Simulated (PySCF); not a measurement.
# FeS₂: relaxation and vibrations of the triplet

Aim: relax FeS₂ as a triplet from a hand-made linear geometry, check by its vibrations whether the end is a minimum, and collect its spectrum and constants.

Computed with PySCF 2.14.0. Level: PBE, basis Fe def2-SVP, S def2-SVP, no relativity, density fitting.

**1. The starting structure**

3 atoms, charge 0, spin multiplicity 3.

Bond lengths: Fe1–S2 2.030 Å, Fe1–S3 2.030 Å. Angles: S2–Fe1–S3 180.0°.

```xyz
3
charge 0 multiplicity 3
Fe    0.0000    0.0000    0.0000
S     0.0000    0.0000    2.0300
S     0.0000    0.0000   -2.0300
```

**2. Linear start, triplet: relaxation**

One driver script runs all steps and calls PySCF; scf.py shows how it sets up the SCF of each step. The optimiser is the driver's own. Before each start the driver seeks the lowest SCF state from one or more starting densities and follows internal instabilities, so scf.py alone need not reach the same state.

The program finds D∞h symmetry in the start, which this walk keeps.

scf.py

```python
from pyscf import gto, scf, dft
mol = gto.M(atom='''
Fe     0.000000     0.000000     0.000000
S      0.000000     0.000000     2.030000
S      0.000000     0.000000    -2.030000''',
    basis={'Fe': 'def2-SVP', 'S': 'def2-SVP'},
    charge=0, spin=2)
mf = dft.UKS(mol, xc='PBE')
mf.grids.atom_grid = (50, 194)
aux = {'Fe': 'def2-universal-JKFIT', 'S': 'def2-universal-JKFIT'}
mf = mf.density_fit(auxbasis=aux)
mf.kernel()
```

Energy and gradient, step by step:

| step | energy (Eh) | change (kJ/mol) | largest symmetric gradient (Eh/bohr) |
| --- | --- | --- | --- |
| 0 | -2059.112159 | 0.00 | 0.00038 |
| 1 | -2059.112159 | 0.00 | 0.00014 |

The walk ran for 1.7 s (4 threads, shared host).

It settles in D∞h symmetry, 0.0 kJ/mol below the start, after 1 steps: Fe–S 2.029 Å (×2); S–Fe–S 180.0°.

**3. Vibrations and properties at this point**

The point is checked on the finer grid, and tightened if its gradient asks for it. The Hessian and the dipole derivatives come from central differences of analytic gradients, with steps of 0.01 bohr.

scf.py: that of step 2 with these lines changed.

```diff
@@ -3,3 +3,3 @@
-Fe     0.000000     0.000000     0.000000
-S      0.000000     0.000000     2.030000
-S      0.000000     0.000000    -2.030000''',
+Fe    -0.000000     0.000000     0.000000
+S     -0.000000    -0.000000     2.028843
+S      0.000000     0.000000    -2.028843''',
@@ -9 +9 @@
-mf.grids.atom_grid = (50, 194)
+mf.grids.atom_grid = (75, 302)
```

This SCF starts from the last density.

SCF at the final geometry:

```text
init E= -2059.11210693655
[... the frontier-level lines of each cycle are left out ...]
cycle= 1 E= -2059.11210693502  delta_E= 1.53e-09  |g|= 6.64e-05  |ddm|= 6.18e-05
cycle= 2 E= -2059.11210673553  delta_E= 1.99e-07  |g|= 0.000719  |ddm|= 0.00044
cycle= 3 E= -2059.11210693691  delta_E= -2.01e-07  |g|= 3.99e-06  |ddm|= 0.000401
cycle= 4 E= -2059.11210693696  delta_E= -5.82e-11  |g|= 5.8e-06  |ddm|= 2.07e-05
Extra cycle  E= -2059.11210693521  delta_E= 1.75e-09  |g|= 4.89e-05  |ddm|= 7.4e-05
SCF not converged.
init E= -2059.11210693655
cycle= 1 E= -2059.11210693645  delta_E= 1.03e-10  |g|= 2.05e-05  |ddm|= 1.55e-05
cycle= 2 E= -2059.11210693514  delta_E= 1.31e-09  |g|= 6.6e-05  |ddm|= 4.49e-05
cycle= 3 E= -2059.11210693615  delta_E= -1.01e-09  |g|= 3.56e-05  |ddm|= 1.81e-05
cycle= 4 E= -2059.11210693645  delta_E= -3.06e-10  |g|= 2.18e-05  |ddm|= 9.08e-06
cycle= 5 E= -2059.11210693659  delta_E= -1.38e-10  |g|= 1.42e-05  |ddm|= 6.32e-06
cycle= 6 E= -2059.11210693664  delta_E= -5.18e-11  |g|= 9.35e-06  |ddm|= 4.16e-06
Extra cycle  E= -2059.11210693269  delta_E= 3.95e-09  |g|= 0.000101  |ddm|= 8e-05
SCF not converged.
macro= 0  E= -2059.11210694003  delta_E= -7.3378e-09  |g|= 4.83925e-06  2 KF 9 JK
macro= 1  E= -2059.11210694003  delta_E= -9.09495e-13  |g|= 3.54266e-06  1 KF 2 JK
macro X = 2  E=-2059.11210694003  |g|= 3.54266e-06  total 4 KF 14 JK
converged SCF energy = -2059.11210694003  <S^2> = 2.2530702  2S+1 = 3.1642188
```

The whole step took 15 s.

Geometry: D∞h; Fe–S 2.029 Å (×2); S–Fe–S 180.0°.

Modes, for the most abundant isotopes:

| ω (cm⁻¹) | IR (km/mol) | type |
| --- | --- | --- |
| 72i | 11.7 | bend |
| 72i | 11.7 | bend |
| 399 | 0.0 | stretch |
| 551 | 24.9 | stretch |

2 modes are imaginary, the largest at 72i cm⁻¹: a saddle point, not a minimum.

Here the density breaks the symmetry of the frame, and no labels are given; pairs that should be degenerate can split.

Constants and moments:

```yaml
Dipole_moment: 0.00 D
Highest_occupied_level: -5.33 eV
Lowest_empty_level: -5.25 eV
Rotational_constants: 0.06405 cm⁻¹
Zero-point_energy_real_modes: 5.7 kJ/mol
Principal_polarisabilities: 30.0, 30.0, 129.3 bohr³
Atomisation_energy_without_zero-point_energy: 758 kJ/mol
Principal_traceless_quadrupole_moments_about_the_centre_of_mass: -8.06, 4.03, 4.03 D Å
Spin_squared_⟨S²⟩: 2.253
```

Populations by atom (charges in e):

| atom | Mulliken | Löwdin | polar tensor | spin (Mulliken) | Mayer order to Fe1 |
| --- | --- | --- | --- | --- | --- |
| Fe1 | 0.37 | 0.03 | 0.69 | 2.74 | – |
| S2,3 | -0.19 | -0.02 | -0.34 | -0.37 | 1.92 |

Mulliken populations on Fe1: s 6.58, p 12.63, d 6.43, f 0.00.

**4. Following the imaginary mode**

The start is the last point, displaced along its most imaginary mode.

The program finds C2v symmetry in the start, which this walk keeps. The walk stops when the largest gradient is under 0.0003 Eh/bohr and the energy has settled too.

scf.py: that of step 3 with these lines changed.

```diff
@@ -3,3 +3,3 @@
-Fe    -0.000000     0.000000     0.000000
-S     -0.000000    -0.000000     2.028843
-S      0.000000     0.000000    -2.028843''',
+Fe    -0.250000    -0.000357    -0.000000
+S      0.218687     0.000312     2.028843
+S      0.218687     0.000312    -2.028843''',
@@ -9 +9 @@
-mf.grids.atom_grid = (75, 302)
+mf.grids.atom_grid = (50, 194)
```

The optimiser's trace:

| step | energy (Eh) | change (kJ/mol) | largest symmetric gradient (Eh/bohr) |
| --- | --- | --- | --- |
| 0 | -2059.111803 | 0.00 | 0.02183 |
| 1 | -2059.114620 | -7.40 | 0.01161 |
| 2 | -2059.116646 | -12.71 | 0.01281 |
| 3 | -2059.118968 | -18.81 | 0.01539 |
| 4 | -2059.121463 | -25.36 | 0.01137 |
| 5 | -2059.122958 | -29.29 | 0.00306 |
| 6 | -2059.123149 | -29.79 | 0.00484 |
| 7 | -2059.123242 | -30.03 | 0.00053 |
| 8 | -2059.123245 | -30.04 | 0.00020 |
| 9 | -2059.123245 | -30.04 | 0.00002 |

The walk took 25 s.

It settles in C2v symmetry, 30.0 kJ/mol below the start, after 9 steps: Fe–S 1.971 Å (×2); S–Fe–S 118.6°.

**5. Hessian and properties**

The same treatment as at the point before.

scf.py: that of step 4 with these lines changed.

```diff
@@ -3,3 +3,3 @@
-Fe    -0.250000    -0.000357    -0.000000
-S      0.218687     0.000312     2.028843
-S      0.218687     0.000312    -2.028843''',
+Fe    -0.537045    -0.000767     0.000000
+S      0.469779     0.000671     1.694020
+S      0.469779     0.000671    -1.694020''',
@@ -9 +9 @@
-mf.grids.atom_grid = (50, 194)
+mf.grids.atom_grid = (75, 302)
```

SCF at the final geometry:

```text
init E= -2059.12319086526
[... the frontier-level lines of each cycle are left out ...]
cycle= 1 E= -2059.12319045357  delta_E= 4.12e-07  |g|= 0.00109  |ddm|= 0.000619
cycle= 2 E= -2059.12312501088  delta_E= 6.54e-05  |g|= 0.0137  |ddm|= 0.00779
cycle= 3 E= -2059.12319086777  delta_E= -6.59e-05  |g|= 9.94e-06  |ddm|= 0.00722
cycle= 4 E= -2059.12319086783  delta_E= -6.59e-11  |g|= 5.66e-06  |ddm|= 1.96e-05
Extra cycle  E= -2059.12319086627  delta_E= 1.56e-09  |g|= 4.6e-05  |ddm|= 6.35e-05
SCF not converged.
init E= -2059.12319086526
cycle= 1 E= -2059.12319083239  delta_E= 3.29e-08  |g|= 0.000334  |ddm|= 0.0002
cycle= 2 E= -2059.12319037626  delta_E= 4.56e-07  |g|= 0.00124  |ddm|= 0.000745
cycle= 3 E= -2059.12319070135  delta_E= -3.25e-07  |g|= 0.000688  |ddm|= 0.00028
cycle= 4 E= -2059.12319079792  delta_E= -9.66e-08  |g|= 0.000436  |ddm|= 0.000127
cycle= 5 E= -2059.1231908358  delta_E= -3.79e-08  |g|= 0.000292  |ddm|= 7.42e-05
cycle= 6 E= -2059.12319085263  delta_E= -1.68e-08  |g|= 0.0002  |ddm|= 4.83e-05
cycle= 7 E= -2059.12319086044  delta_E= -7.81e-09  |g|= 0.000139  |ddm|= 3.28e-05
cycle= 8 E= -2059.12319086422  delta_E= -3.78e-09  |g|= 9.73e-05  |ddm|= 2.29e-05
cycle= 9 E= -2059.12319086604  delta_E= -1.82e-09  |g|= 6.85e-05  |ddm|= 1.61e-05
cycle= 10 E= -2059.12319086693  delta_E= -8.92e-10  |g|= 4.84e-05  |ddm|= 1.15e-05
cycle= 11 E= -2059.12319086738  delta_E= -4.49e-10  |g|= 3.46e-05  |ddm|= 8.24e-06
cycle= 12 E= -2059.12319086761  delta_E= -2.25e-10  |g|= 2.49e-05  |ddm|= 6.04e-06
cycle= 13 E= -2059.12319086772  delta_E= -1.16e-10  |g|= 1.79e-05  |ddm|= 4.59e-06
cycle= 14 E= -2059.12319086779  delta_E= -6.96e-11  |g|= 1.31e-05  |ddm|= 3.53e-06
cycle= 15 E= -2059.12319086783  delta_E= -3.91e-11  |g|= 9.62e-06  |ddm|= 2.83e-06
Extra cycle  E= -2059.12319086215  delta_E= 5.68e-09  |g|= 0.000128  |ddm|= 8.17e-05
SCF not converged.
macro= 0  E= -2059.12319086786  delta_E= -5.7089e-09  |g|= 0.000127981  1 KF 4 JK
macro= 1  E= -2059.12319086785  delta_E= 4.54747e-12  |g|= 3.53716e-06  1 KF 2 JK
macro X = 2  E=-2059.12319086785  |g|= 3.53716e-06  total 3 KF 9 JK
converged SCF energy = -2059.12319086785  <S^2> = 2.1423416  2S+1 = 3.0934392
```

The whole step took 11 s.

Geometry: C2v; Fe–S 1.971 Å (×2); S–Fe–S 118.6°.

Harmonic modes (main isotopes):

```tsv
symmetry	ω (cm⁻¹)	IR (km/mol)	type
a1	128	0.8	bend
a1	501	11.9	stretch
b2	594	41.1	stretch
```

Every mode is real; the point is a minimum.

Constants and moments:

| Item | Value |
| --- | --- |
| Dipole moment | 2.22 D |
| Highest occupied level | -5.20 eV |
| Lowest empty level | -5.11 eV |
| Rotational constants | 0.5574, 0.09187, 0.07887 cm⁻¹ |
| Zero-point energy | 7.3 kJ/mol |
| Principal polarisabilities | 33.0, 45.3, 98.1 bohr³ |
| Atomisation energy without zero-point energy | 788 kJ/mol |
| Principal traceless quadrupole moments about the centre of mass | -3.11, 0.37, 2.74 D Å |
| Entropy at 298.15 K and 1 bar (electronic part: spin only) | 295.7 J/(mol K) |
| Heat capacity Cp at 298.15 K | 50.9 J/(mol K) |
| Enthalpy at 298.15 K above 0 K | 12.72 kJ/mol |
| Rotational symmetry number | 2 |
| Spin squared ⟨S²⟩ | 2.142 |

Populations by atom (charges in e):

| atom | Mulliken | Löwdin | polar tensor | spin (Mulliken) | Mayer order to Fe1 |
| --- | --- | --- | --- | --- | --- |
| Fe1 | 0.25 | -0.08 | 0.70 | 2.23 | – |
| S2,3 | -0.13 | 0.04 | -0.35 | -0.11 | 2.10 |

Outer orbital energies (eV). α occupied: -8.94, -8.27, -8.20, -8.01, -6.53, -6.22, -6.17, -5.84; empty: -5.11, -4.48, -1.79, 1.27. β occupied: -16.74, -8.50, -8.31, -7.71, -7.48, -7.18, -6.37, -5.20; empty: -4.47, -4.22, -4.18, -3.88.

Mulliken populations on Fe1: s 6.72, p 12.55, d 6.48, f 0.00.

**6. The points found, side by side**

| spin | group | bonds | imaginary modes (cm⁻¹) | ΔE (kJ/mol) | with zero-point energy |
| --- | --- | --- | --- | --- | --- |
| triplet | C2v | Fe–S 1.971 Å (×2) | none | 0.0 | 0.0 |
| triplet | D∞h (density of lower symmetry) | Fe–S 2.029 Å (×2) | 72i, 72i | 29.1 | – |

**7. Results**

```
                                          quantity                             value
                                           minimum                      triplet, C2v
                                          geometry  Fe–S 1.971 Å (×2); S–Fe–S 118.6°
                                wavenumbers (cm⁻¹)      128 (a1), 501 (a1), 594 (b2)
                                     dipole moment                            2.22 D
highest occupied, lowest empty level (either spin)                   -5.20, -5.11 eV
                        polar-tensor charge of Fe1                           +0.70 e
                                 zero-point energy                        7.3 kJ/mol
                               entropy at 298.15 K                   295.7 J/(mol K)
         atomisation energy (no zero-point energy)                        788 kJ/mol
                                              ⟨S²⟩                             2.142
```

**Reading.** From D∞h at the start the molecule goes to a C2v minimum, after a first stop at a second-order saddle point 29.1 kJ/mol higher, from which it was pushed off along an imaginary mode. In the infrared the band at 594 cm⁻¹ (b2, stretch) leads. Most of the spin sits on Fe1 (Mulliken spin 2.23, against 2 for the whole molecule). Only this shape and spin were tried, so other structures or states may lie lower. One determinant may miss the lowest occupation of an open d or f shell.

The search up to here ran for 78 s (4 threads, shared host).
